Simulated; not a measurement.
# A spherical quantum dot from 8 to 13 electrons

Aim: add electrons one at a time to a parabolic well with ω = 0.54 hartree*, try the lowest free levels for each, keep the configuration of least energy, and see where shells close.

The numbers are computed with a radial solver (version 2): non-relativistic spin-polarised Kohn-Sham, LDA (Slater exchange, Perdew-Wang correlation), spherically averaged shells.

### 1 The model

| Property | Result |
| --- | --- |
| well | a parabolic well with ω = 0.54 hartree* |
| functional | LDA (Slater exchange, Perdew-Wang correlation) |
| levels | named by radial order: 1s, 1p, 1d, 2s, 1f and so on |
| units | effective atomic units, hartree* and bohr* |
| configuration carried in | 1s2 1p(up 3, down 2) (N = 7, energy 16.348900) |

Each count now gets its runs.

### 2 8 electrons

Next run: add 1p down. The run's settings:

```ini
kind = parabolic
xc = PW
omega = 0.54  # hartree
z = 0  # e
electrons = 8
background = 0  # e
configuration = 1s2 1p6
```

The run is started by

```sh
$ python run_model.py task.json out
```

task.json names the series; the program runs every candidate in turn, and a move starts from the lowest state found so far. In the records, mag is the spin moment and err the last SCF error; their hartree and bohr are effective units.

From the run's result record (rounded, not every field):

```text
status: converged
energy_total [hartree]: 20.1628322
energy_kinetic [hartree]: 3.076262
energy_external [hartree]: 7.815186
energy_hartree [hartree]: 11.66815
energy_xc [hartree]: -2.396768
energy_background [hartree]: 0.0
orbitals [level, occupation, hartree, mean radius in bohr]:
  - ["1s up", 1, 3.66552, 2.08909]
  - ["1p up", 3, 3.96164, 2.583]
  - ["1s down", 1, 3.66552, 2.08909]
  - ["1p down", 3, 3.96164, 2.583]
r2_mean [bohr^2]: 6.700262
mag [bohr magneton]: 0
err: 6.1e-11
alpha [bohr^3]: 27.43474
```

Next run: add 1d up. Changed: configuration = 1s2 1p(up 3, down 2) 1d(up 1, down 0).

Result:

```text
status: converged
energy_total [hartree]: 20.4884297
energy_kinetic [hartree]: 3.341527
energy_external [hartree]: 8.009981
energy_hartree [hartree]: 11.52472
energy_xc [hartree]: -2.387798
energy_background [hartree]: 0.0
orbitals [level, occupation, hartree, mean radius in bohr]:
  - ["1s up", 1, 3.6284, 2.07553]
  - ["1p up", 3, 3.92839, 2.56838]
  - ["1d up", 1, 4.27489, 2.93361]
  - ["1s down", 1, 3.66241, 2.06019]
  - ["1p down", 2, 3.96651, 2.5701]
r2_mean [bohr^2]: 6.867268
mag [bohr magneton]: 2
err: 7.1e-10
```

Next run: add 1d down. Changed: configuration = 1s2 1p(up 3, down 2) 1d(up 0, down 1).

Result:

```text
status: converged
energy_total [hartree]: 20.506268
energy_kinetic [hartree]: 3.338091
energy_external [hartree]: 8.016283
energy_hartree [hartree]: 11.52096
energy_xc [hartree]: -2.369064
energy_background [hartree]: 0.0
orbitals [level, occupation, hartree, mean radius in bohr]:
  - ["1s up", 1, 3.64033, 2.06056]
  - ["1p up", 3, 3.9445, 2.56221]
  - ["1s down", 1, 3.64737, 2.07721]
  - ["1p down", 2, 3.94675, 2.57665]
  - ["1d down", 1, 4.29101, 2.94349]
r2_mean [bohr^2]: 6.872671
mag [bohr magneton]: 0
err: 1.5e-10
```

| candidate | configuration | above the lowest (hartree*) |
| --- | --- | --- |
| add 1p down | 1s2 1p6 | lowest |
| add 1d up | 1s2 1p(up 3, down 2) 1d(up 1, down 0) | 0.326 |
| add 1d down | 1s2 1p(up 3, down 2) 1d(up 0, down 1) | 0.343 |

Lowest: 1s2 1p6.

### 3 N = 9

Next run: add 1d up. The run's settings:

```ini
kind = parabolic
xc = PW
omega = 0.54  # hartree
z = 0  # e
electrons = 9
background = 0  # e
configuration = 1s2 1p6 1d(up 1, down 0)
```

From the run's result record (rounded, not every field):

```text
status: converged
energy_total [hartree]: 24.5996454
energy_kinetic [hartree]: 3.621532
energy_external [hartree]: 9.484228
energy_hartree [hartree]: 14.20026
energy_xc [hartree]: -2.706373
energy_background [hartree]: 0.0
orbitals [level, occupation, hartree, mean radius in bohr]:
  - ["1s up", 1, 3.95524, 2.13386]
  - ["1p up", 3, 4.23911, 2.63209]
  - ["1d up", 1, 4.56914, 2.99651]
  - ["1s down", 1, 3.96747, 2.11863]
  - ["1p down", 3, 4.25526, 2.62612]
r2_mean [bohr^2]: 7.22773
mag [bohr magneton]: 1
err: 3.9e-10
```

Next run: add 2s up. Changed: configuration = 1s2 1p6 2s(up 1, down 0).

Result:

```text
status: converged
energy_total [hartree]: 24.6929402
energy_kinetic [hartree]: 3.624832
energy_external [hartree]: 9.515644
energy_hartree [hartree]: 14.24554
energy_xc [hartree]: -2.69308
energy_background [hartree]: 0.0
orbitals [level, occupation, hartree, mean radius in bohr]:
  - ["1s up", 1, 3.96581, 2.15615]
  - ["1p up", 3, 4.24393, 2.65014]
  - ["2s up", 1, 4.66583, 2.61191]
  - ["1s down", 1, 3.98714, 2.19671]
  - ["1p down", 3, 4.25554, 2.65409]
r2_mean [bohr^2]: 7.251672
mag [bohr magneton]: 1
err: 3e-10
```

Next run: move 1d up to 2s up: the same state as a run above.

| candidate | configuration | above the lowest (hartree*) |
| --- | --- | --- |
| add 1d up | 1s2 1p6 1d(up 1, down 0) | lowest |
| add 2s up | 1s2 1p6 2s(up 1, down 0) | 0.0933 |
| move 1d up to 2s up | 1s2 1p6 2s(up 1, down 0) | 0.0933 |

Lowest: 1s2 1p6 1d(up 1, down 0).

From the same record, its empty bound levels (hartree) and its density (bohr, e/bohr³):

```text
empty: [["2s up", 4.6614], ["1f up", 4.9348], ["2p up", 5.0533], ["1d down", 4.5867], ["2s down", 4.6723], ["1f down", 4.9523], ["2p down", 5.0644]]
r: [0.1075, 0.3778, 0.648, 0.9182, 1.188, 1.459, 1.729, 1.999, 2.269, 2.54, 2.81, 3.08, 3.35, 3.62, 3.891, 4.161, 4.431, 4.701, 4.972, 5.242]
n: [0.04519, 0.04813, 0.05367, 0.06054, 0.06706, 0.07158, 0.0727, 0.06969, 0.06265, 0.05246, 0.04074, 0.02917, 0.01918, 0.01154, 0.00632, 0.003164, 0.001443, 0.0006005, 0.0002272, 7.865e-05]
```

### 4 N = 10

Next run: add 1d up. The run's settings:

```ini
kind = parabolic
xc = PW
omega = 0.54  # hartree
z = 0  # e
electrons = 10
background = 0  # e
configuration = 1s2 1p6 1d(up 2, down 0)
```

From the run's result record (rounded, not every field):

```text
status: converged
energy_total [hartree]: 29.3004128
energy_kinetic [hartree]: 4.13878
energy_external [hartree]: 11.23144
energy_hartree [hartree]: 16.96063
energy_xc [hartree]: -3.030436
energy_background [hartree]: 0.0
orbitals [level, occupation, hartree, mean radius in bohr]:
  - ["1s up", 1, 4.24013, 2.1756]
  - ["1p up", 3, 4.51324, 2.67852]
  - ["1d up", 2, 4.83197, 3.04321]
  - ["1s down", 1, 4.26293, 2.14687]
  - ["1p down", 3, 4.54307, 2.66807]
r2_mean [bohr^2]: 7.703316
mag [bohr magneton]: 2
err: 1.7e-09
```

Next run: add 1d down. Changed: configuration = 1s2 1p6 1d(up 1, down 1).

Result:

```text
status: converged
energy_total [hartree]: 29.316409
energy_kinetic [hartree]: 4.135968
energy_external [hartree]: 11.23724
energy_hartree [hartree]: 16.95668
energy_xc [hartree]: -3.013481
energy_background [hartree]: 0.0
orbitals [level, occupation, hartree, mean radius in bohr]:
  - ["1s up", 1, 4.25044, 2.1621]
  - ["1p up", 3, 4.52683, 2.67386]
  - ["1d up", 1, 4.8466, 3.04388]
  - ["1s down", 1, 4.25044, 2.1621]
  - ["1p down", 3, 4.52683, 2.67386]
  - ["1d down", 1, 4.8466, 3.04388]
r2_mean [bohr^2]: 7.707297
mag [bohr magneton]: 0
err: 8.9e-10
```

Next run: add 2s up. Changed: configuration = 1s2 1p6 1d(up 1, down 0) 2s(up 1, down 0).

Result:

```text
status: converged
energy_total [hartree]: 29.3937779
energy_kinetic [hartree]: 4.142581
energy_external [hartree]: 11.26326
energy_hartree [hartree]: 16.99912
energy_xc [hartree]: -3.011182
energy_background [hartree]: 0.0
orbitals [level, occupation, hartree, mean radius in bohr]:
  - ["1s up", 1, 4.24976, 2.19926]
  - ["1p up", 3, 4.51712, 2.69631]
  - ["1d up", 1, 4.83174, 3.05572]
  - ["2s up", 1, 4.92853, 2.63623]
  - ["1s down", 1, 4.28252, 2.22868]
  - ["1p down", 3, 4.54324, 2.69688]
r2_mean [bohr^2]: 7.725142
mag [bohr magneton]: 2
err: 8.3e-10
```

Next run: move 1d up to 1d down: the same state as a run above.

Next run: move 1d up to 2s up: the same state as a run above.

| candidate | configuration | above the lowest (hartree*) |
| --- | --- | --- |
| add 1d up | 1s2 1p6 1d(up 2, down 0) | lowest |
| add 1d down | 1s2 1p6 1d(up 1, down 1) | 0.0160 |
| add 2s up | 1s2 1p6 1d(up 1, down 0) 2s(up 1, down 0) | 0.0934 |
| move 1d up to 1d down | 1s2 1p6 1d(up 1, down 1) | 0.0160 |
| move 1d up to 2s up | 1s2 1p6 1d(up 1, down 0) 2s(up 1, down 0) | 0.0934 |

The series goes on from 1s2 1p6 1d(up 2, down 0).

### 5 N = 11

Next run: add 1d up. The run's settings:

```ini
kind = parabolic
xc = PW
omega = 0.54  # hartree
z = 0  # e
electrons = 11
background = 0  # e
configuration = 1s2 1p6 1d(up 3, down 0)
```

From the run's result record (rounded, not every field):

```text
status: converged
energy_total [hartree]: 34.262649
energy_kinetic [hartree]: 4.630231
energy_external [hartree]: 13.05686
energy_hartree [hartree]: 19.94134
energy_xc [hartree]: -3.365782
energy_background [hartree]: 0.0
orbitals [level, occupation, hartree, mean radius in bohr]:
  - ["1s up", 1, 4.52007, 2.21502]
  - ["1p up", 3, 4.78356, 2.72304]
  - ["1d up", 3, 5.09199, 3.08843]
  - ["1s down", 1, 4.55215, 2.17383]
  - ["1p down", 3, 4.82525, 2.70897]
r2_mean [bohr^2]: 8.141203
mag [bohr magneton]: 3
err: 3.3e-10
```

Next run: add 1d down. Changed: configuration = 1s2 1p6 1d(up 2, down 1).

Result:

```text
status: converged
energy_total [hartree]: 34.2921991
energy_kinetic [hartree]: 4.625211
energy_external [hartree]: 13.06759
energy_hartree [hartree]: 19.93391
energy_xc [hartree]: -3.334517
energy_background [hartree]: 0.0
orbitals [level, occupation, hartree, mean radius in bohr]:
  - ["1s up", 1, 4.52895, 2.20257]
  - ["1p up", 3, 4.79529, 2.71907]
  - ["1d up", 2, 5.10457, 3.08929]
  - ["1s down", 1, 4.53954, 2.18922]
  - ["1p down", 3, 4.809, 2.71467]
  - ["1d down", 1, 5.11922, 3.09023]
r2_mean [bohr^2]: 8.147894
mag [bohr magneton]: 1
err: 1.4e-10
```

Next run: add 2s up. Changed: configuration = 1s2 1p6 1d(up 2, down 0) 2s(up 1, down 0).

Result:

```text
status: converged
energy_total [hartree]: 34.3555187
energy_kinetic [hartree]: 4.634685
energy_external [hartree]: 13.08891
energy_hartree [hartree]: 19.97327
energy_xc [hartree]: -3.341343
energy_background [hartree]: 0.0
orbitals [level, occupation, hartree, mean radius in bohr]:
  - ["1s up", 1, 4.52896, 2.23992]
  - ["1p up", 3, 4.78671, 2.74068]
  - ["1d up", 2, 5.09126, 3.10004]
  - ["2s up", 1, 5.18788, 2.66078]
  - ["1s down", 1, 4.57168, 2.25936]
  - ["1p down", 3, 4.82533, 2.73864]
r2_mean [bohr^2]: 8.161186
mag [bohr magneton]: 3
err: 3.1e-10
```

Next run: move 1d up to 1d down: the same state as a run above.

Next run: move 1d up to 2s up: the same state as a run above.

| candidate | configuration | above the lowest (hartree*) |
| --- | --- | --- |
| add 1d up | 1s2 1p6 1d(up 3, down 0) | lowest |
| add 1d down | 1s2 1p6 1d(up 2, down 1) | 0.0296 |
| add 2s up | 1s2 1p6 1d(up 2, down 0) 2s(up 1, down 0) | 0.0929 |
| move 1d up to 1d down | 1s2 1p6 1d(up 2, down 1) | 0.0296 |
| move 1d up to 2s up | 1s2 1p6 1d(up 2, down 0) 2s(up 1, down 0) | 0.0929 |

Kept: 1s2 1p6 1d(up 3, down 0).

### 6 N = 12

Next run: add 1d up. The run's settings:

```ini
kind = parabolic
xc = PW
omega = 0.54  # hartree
z = 0  # e
electrons = 12
background = 0  # e
configuration = 1s2 1p6 1d(up 4, down 0)
```

From the run's result record (rounded, not every field):

```text
status: converged
energy_total [hartree]: 39.4833417
energy_kinetic [hartree]: 5.097957
energy_external [hartree]: 14.96027
energy_hartree [hartree]: 23.1353
energy_xc [hartree]: -3.710188
energy_background [hartree]: 0.0
orbitals [level, occupation, hartree, mean radius in bohr]:
  - ["1s up", 1, 4.79511, 2.25249]
  - ["1p up", 3, 5.0499, 2.76602]
  - ["1d up", 4, 5.34885, 3.13247]
  - ["1s down", 1, 4.83543, 2.19955]
  - ["1p down", 3, 5.10203, 2.74894]
r2_mean [bohr^2]: 8.550681
mag [bohr magneton]: 4
err: 4.3e-10
```

Next run: add 1d down. Changed: configuration = 1s2 1p6 1d(up 3, down 1).

Result:

```text
status: converged
energy_total [hartree]: 39.5246593
energy_kinetic [hartree]: 5.091173
energy_external [hartree]: 14.97531
energy_hartree [hartree]: 23.12472
energy_xc [hartree]: -3.666535
energy_background [hartree]: 0.0
orbitals [level, occupation, hartree, mean radius in bohr]:
  - ["1s up", 1, 4.80285, 2.24078]
  - ["1p up", 3, 5.0602, 2.76248]
  - ["1d up", 3, 5.35987, 3.13337]
  - ["1s down", 1, 4.8228, 2.21511]
  - ["1p down", 3, 5.08586, 2.75452]
  - ["1d down", 1, 5.38714, 3.13563]
r2_mean [bohr^2]: 8.559274
mag [bohr magneton]: 2
err: 2.8e-10
```

Next run: add 2s up. Changed: configuration = 1s2 1p6 1d(up 3, down 0) 2s(up 1, down 0).

Result:

```text
status: converged
energy_total [hartree]: 39.5752737
energy_kinetic [hartree]: 5.103159
energy_external [hartree]: 14.99241
energy_hartree [hartree]: 23.16092
energy_xc [hartree]: -3.681214
energy_background [hartree]: 0.0
orbitals [level, occupation, hartree, mean radius in bohr]:
  - ["1s up", 1, 4.80338, 2.27857]
  - ["1p up", 3, 5.05247, 2.78358]
  - ["1d up", 3, 5.34772, 3.14337]
  - ["2s up", 1, 5.44367, 2.68537]
  - ["1s down", 1, 4.85493, 2.28878]
  - ["1p down", 3, 5.10205, 2.77946]
r2_mean [bohr^2]: 8.569048
mag [bohr magneton]: 4
err: 4.8e-10
```

Next run: move 1d up to 1d down: the same state as a run above.

Next run: move 1d up to 2s up: the same state as a run above.

| candidate | configuration | above the lowest (hartree*) |
| --- | --- | --- |
| add 1d up | 1s2 1p6 1d(up 4, down 0) | lowest |
| add 1d down | 1s2 1p6 1d(up 3, down 1) | 0.0413 |
| add 2s up | 1s2 1p6 1d(up 3, down 0) 2s(up 1, down 0) | 0.0919 |
| move 1d up to 1d down | 1s2 1p6 1d(up 3, down 1) | 0.0413 |
| move 1d up to 2s up | 1s2 1p6 1d(up 3, down 0) 2s(up 1, down 0) | 0.0919 |

Lowest: 1s2 1p6 1d(up 4, down 0).

From the same record, its empty bound levels (hartree) and its density (bohr, e/bohr³):

```text
empty: [["2s up", 5.4388], ["1f up", 5.6836], ["2p up", 5.8067], ["1d down", 5.4045], ["2s down", 5.4727], ["1f down", 5.7383], ["2p down", 5.8416]]
r: [0.117, 0.4109, 0.7048, 0.9987, 1.293, 1.587, 1.88, 2.174, 2.468, 2.762, 3.056, 3.35, 3.644, 3.938, 4.232, 4.526, 4.82, 5.114, 5.407, 5.701]
n: [0.0404, 0.04307, 0.04831, 0.05523, 0.06257, 0.06874, 0.07213, 0.07149, 0.06623, 0.0568, 0.04469, 0.03198, 0.02067, 0.01201, 0.006249, 0.002907, 0.001208, 0.0004486, 0.00015, 4.465e-05]
```

### 7 Electron number 13

Next run: add 1d up. The run's settings:

```ini
kind = parabolic
xc = PW
omega = 0.54  # hartree
z = 0  # e
electrons = 13
background = 0  # e
configuration = 1s2 1p6 1d(up 5, down 0)
```

From the run's result record (rounded, not every field):

```text
status: converged
energy_total [hartree]: 44.9592526
energy_kinetic [hartree]: 5.54386
energy_external [hartree]: 16.94128
energy_hartree [hartree]: 26.53613
energy_xc [hartree]: -4.062017
energy_background [hartree]: 0.0
orbitals [level, occupation, hartree, mean radius in bohr]:
  - ["1s up", 1, 5.06537, 2.28826]
  - ["1p up", 3, 5.31226, 2.80768]
  - ["1d up", 5, 5.60242, 3.17547]
  - ["1s down", 1, 5.11307, 2.22403]
  - ["1p down", 3, 5.37367, 2.78802]
r2_mean [bohr^2]: 8.938101
mag [bohr magneton]: 5
err: 5e-10
```

Next run: add 1d down. Changed: configuration = 1s2 1p6 1d(up 4, down 1).

Result:

```text
status: converged
energy_total [hartree]: 45.0109398
energy_kinetic [hartree]: 5.535649
energy_external [hartree]: 16.96013
energy_hartree [hartree]: 26.52263
energy_xc [hartree]: -4.007471
energy_background [hartree]: 0.0
orbitals [level, occupation, hartree, mean radius in bohr]:
  - ["1s up", 1, 5.07218, 2.2771]
  - ["1p up", 3, 5.32139, 2.80444]
  - ["1d up", 4, 5.61218, 3.17637]
  - ["1s down", 1, 5.10049, 2.23978]
  - ["1p down", 3, 5.35763, 2.79347]
  - ["1d down", 1, 5.65055, 3.18017]
r2_mean [bohr^2]: 8.948048
mag [bohr magneton]: 3
err: 4.8e-10
```

Next run: add 2s up. Changed: configuration = 1s2 1p6 1d(up 4, down 0) 2s(up 1, down 0).

Result:

```text
status: converged
energy_total [hartree]: 45.0498945
energy_kinetic [hartree]: 5.549867
energy_external [hartree]: 16.97338
energy_hartree [hartree]: 26.55571
energy_xc [hartree]: -4.029057
energy_background [hartree]: 0.0
orbitals [level, occupation, hartree, mean radius in bohr]:
  - ["1s up", 1, 5.07313, 2.31546]
  - ["1p up", 3, 5.31435, 2.82523]
  - ["1d up", 4, 5.60097, 3.1858]
  - ["2s up", 1, 5.69584, 2.70988]
  - ["1s down", 1, 5.13255, 2.31699]
  - ["1p down", 3, 5.37364, 2.81939]
r2_mean [bohr^2]: 8.955036
mag [bohr magneton]: 5
err: 6.2e-10
```

Next run: move 1d up to 1d down: the same state as a run above.

Next run: move 1d up to 2s up: the same state as a run above.

| candidate | configuration | above the lowest (hartree*) |
| --- | --- | --- |
| add 1d up | 1s2 1p6 1d(up 5, down 0) | lowest |
| add 1d down | 1s2 1p6 1d(up 4, down 1) | 0.0517 |
| add 2s up | 1s2 1p6 1d(up 4, down 0) 2s(up 1, down 0) | 0.0906 |
| move 1d up to 1d down | 1s2 1p6 1d(up 4, down 1) | 0.0517 |
| move 1d up to 2s up | 1s2 1p6 1d(up 4, down 0) 2s(up 1, down 0) | 0.0906 |

The series goes on from 1s2 1p6 1d(up 5, down 0).

### 8 Collected

| N | configuration | unpaired | chemical potential (hartree*) | addition energy (hartree*) | rms radius (bohr*) |
| --- | --- | --- | --- | --- | --- |
| 8 | 1s2 1p6 | 0 | 3.814 | 0.623 | 2.59 |
| 9 | 1s2 1p6 1d(up 1, down 0) | 1 | 4.437 | 0.264 | 2.69 |
| 10 | 1s2 1p6 1d(up 2, down 0) | 2 | 4.701 | 0.261 | 2.78 |
| 11 | 1s2 1p6 1d(up 3, down 0) | 3 | 4.962 | 0.258 | 2.85 |
| 12 | 1s2 1p6 1d(up 4, down 0) | 4 | 5.221 | 0.255 | 2.92 |
| 13 | 1s2 1p6 1d(up 5, down 0) | 5 | 5.476 | - | 2.99 |

Chemical potential E(N) - E(N-1); addition energy E(N+1) + E(N-1) - 2E(N).

Density of N = 13:

r (bohr*), 1000 × density and a bar:
```
     0.12      39.20 ################
     0.57      44.05 ##################
     1.02      53.80 ######################
     1.47      64.93 ###########################
     1.92      72.18 ##############################
     2.37      70.53 #############################
     2.82      58.33 ########################
     3.27      39.43 ################
     3.73      21.15 #########
     4.18       8.84 ####
     4.63       2.83 #
     5.08       0.70 
     5.53       0.13 
     5.98       0.02
```

### 9 Outcome

| quantity | value |
| --- | --- |
| closed shells at N | 8 |
| largest addition energy | 0.623 hartree* at N = 8 (of N = 8 to 12) |
| most unpaired electrons | 5 at N = 13 |
| polarisability at N = 8 | 27.43 bohr*³ |
| configuration at N = 13 | 1s2 1p6 1d(up 5, down 0) |

In words: All occupied shells are full at N = 8, and the second difference peaks there. The largest moment in range is 5, first at N = 13: exchange favours parallel spins in open shells. In a parabolic well without a central charge the polarisability is N/ω² whatever the interaction, here 27.43. Spherical averaging forbids deformation, and the greedy search can miss a lower configuration.
